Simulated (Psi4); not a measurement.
# SiSe (SMILES [Si][Se]): B3LYP/cc-pV(T+d)Z (sweep point 4)

Aim: the vertical electron affinity of SiSe at B3LYP/cc-pV(T+d)Z (sweep point 4), from 2 runs. 

Program for the calculation: Psi4 1.11.

## 1. The structure to begin with

SiSe: 2 atoms, total charge 0, spin state singlet. As SMILES, `[Si][Se]`. The shape is that of a PBE0-D4/def2-TZVP optimisation.

Bond lengths: Si1–Se2 2.062 Å.

## 2. A single-point energy at B3LYP/cc-pV(T+d)Z (sweep point 4)

Input file sesi.dat:

```
memory 1600 MB

molecule geom {
  0 1
  Si     0.000000     0.000000     0.031440
  Se     0.000000     0.000000     2.093090
  symmetry c1
}

set {
  puream true
  scf_type pk
  dft_radial_points 99
  dft_spherical_points 590
}

energy_value, wavefunction = energy("b3lyp/cc-pV(T+d)Z", return_wfn=True)
```

Command:

```console
$ psi4 -n 1 sesi.dat sesi.out
```

sesi.out:

```text
[...]
  Running in c1 symmetry.
[...]
  Nuclear repulsion =  122.178038114578129
[...]
  Multiplicity = 1
[...]
  Nalpha       = 24
  Nbeta        = 24
[...]
    Number of basis functions: 82
[...]
   @RKS iter   1: -2690.36034627399567   -1.88851e+00   2.16276e-02 DIIS/ADIIS
[...]
   @RKS iter  10: -2691.16859680614243   -3.11529e-08   3.33727e-07 DIIS
[...]
    Orbital Energies [Eh]
    ---------------------
    Doubly Occupied:
       1A   -453.889609     2A    -66.185267     3A    -58.076150
       4A    -52.127618     5A    -52.127618     6A    -52.126962
       7A     -7.811450     8A     -5.751333     9A     -5.751333
      10A     -5.750184    11A     -5.323776    12A     -3.683264
      13A     -3.683264    14A     -3.677962    15A     -2.105185
      16A     -2.105185    17A     -2.105052    18A     -2.104405
      19A     -2.104405    20A     -0.693677    21A     -0.439418
      22A     -0.278462    23A     -0.278462    24A     -0.278181
[...]
  @RKS Final Energy: -2691.16859680614243
   => Energetics <=
    Nuclear Repulsion Energy =            122.1780381145781291
    One-Electron Energy =               -3988.6014827674075605
    Two-Electron Energy =                1262.1738073273465943
    DFT Exchange-Correlation Energy =     -86.9189594806595949
    Empirical Dispersion Energy =           0.0000000000000000
    VV10 Nonlocal Energy =                  0.0000000000000000
    Total Energy =                      -2691.1685968061419771
[...]
 Multipole Moments:
 ------------------------------------------------------------------------------------
     Multipole            Electronic (a.u.)      Nuclear  (a.u.)        Total (a.u.)
 ------------------------------------------------------------------------------------
 L = 1.  Multiply by 2.5417464519 to convert [e a0] to [Debye]
 Dipole X            :          0.0000000            0.0000000            0.0000000
 Dipole Y            :          0.0000000            0.0000000            0.0000000
 Dipole Z            :          5.4771144           -6.0524846           -0.5753702
 Magnitude           :                                                    0.5753702
[...]
```

Run time: 44 s. Hardware: 1 thread of Intel Xeon at 2.70GHz, shared host; peak memory 1.3 GiB.

## 3. The doublet anion

Input file input.in:

```
memory 1600 mb

molecule m {
  -1 2
  Si     0.000000     0.000000     0.031440
  Se     0.000000     0.000000     2.093090
  symmetry c1
}

set basis cc-pV(T+d)Z
set reference uks
set puream true
set scf_type pk
set dft_radial_points 99
set dft_spherical_points 590
set maxiter 100

E, wfn = energy("b3lyp", return_wfn=True)
```

Command:

```console
$ psi4 -i input.in -o input.out -n 1
```

input.out:

```text
[...]
  Running in c1 symmetry.
[...]
  Nuclear repulsion =  122.178038114578129
[...]
  Multiplicity = 2
[...]
  Nalpha       = 25
  Nbeta        = 24
[...]
    Number of basis functions: 82
[...]
   @UKS iter   1: -2690.32065476491471   -1.84882e+00   2.19489e-02 ADIIS/DIIS
[...]
   @UKS iter  10: -2691.18331931890134   -4.18177e-08   4.76876e-07 DIIS
[...]
   @S^2 Observed:                7.546855201E-01
[...]
    Orbital Energies [Eh]
    ---------------------
    Alpha Occupied:
       1A   -453.651474     2A    -65.921237     3A    -57.839020
       4A    -51.890748     5A    -51.890059     6A    -51.889903
       7A     -7.575355     8A     -5.516473     9A     -5.515373
      10A     -5.513236    11A     -5.063282    12A     -3.423899
      13A     -3.421918    14A     -3.418978    15A     -1.871064
      16A     -1.870398    17A     -1.868395    18A     -1.867695
      19A     -1.867435    20A     -0.466957    21A     -0.214838
      22A     -0.065017    23A     -0.061510    24A     -0.055523
      25A      0.066306
    Alpha Virtual:
[...]
  @UKS Final Energy: -2691.18331931890134
   => Energetics <=
    Nuclear Repulsion Energy =            122.1780381145781291
    One-Electron Energy =               -4000.0696350334910676
    Two-Electron Energy =                1273.8293763652666257
    DFT Exchange-Correlation Energy =     -87.1210987652553257
    Empirical Dispersion Energy =           0.0000000000000000
    VV10 Nonlocal Energy =                  0.0000000000000000
    Total Energy =                      -2691.1833193189017948
[...]
 Multipole Moments:
 ------------------------------------------------------------------------------------
     Multipole            Electronic (a.u.)      Nuclear  (a.u.)        Total (a.u.)
 ------------------------------------------------------------------------------------
 L = 1.  Multiply by 2.5417464519 to convert [e a0] to [Debye]
 Dipole X            :         -0.0000000            0.0000000           -0.0000000
 Dipole Y            :          0.0000000            0.0000000            0.0000000
 Dipole Z            :          6.9966863           -6.0524846            0.9442017
 Magnitude           :                                                    0.9442017
[...]
```

Run time: 44 s. Hardware: 1 thread of Intel Xeon at 2.70GHz, shared host; peak memory 1.3 GiB.

## 4. Outcome

At B3LYP/cc-pV(T+d)Z (sweep point 4):

```
                                         quantity           value
                       singlet SiSe: total energy  -2691.16860 Eh
                      singlet SiSe: dipole moment          1.46 D
                        singlet SiSe: HOMO energy        -7.57 eV
                        singlet SiSe: LUMO energy        -2.58 eV
                      singlet SiSe: HOMO–LUMO gap         4.99 eV
                      doublet anion: total energy  -2691.18332 Eh
doublet anion: HOMO energy (highest over α and β)         1.80 eV
 doublet anion: LUMO energy (lowest over α and β)         3.24 eV
                              doublet anion: ⟨S²⟩           0.755
vertical electron affinity (to the doublet anion)        0.401 eV
```

In words: At fixed nuclei the extra electron is bound by 0.40 eV (38.7 kJ/mol). The HOMO (doublet anion) lies at positive energy, 1.80 eV; only total energies tell whether the electron is bound.
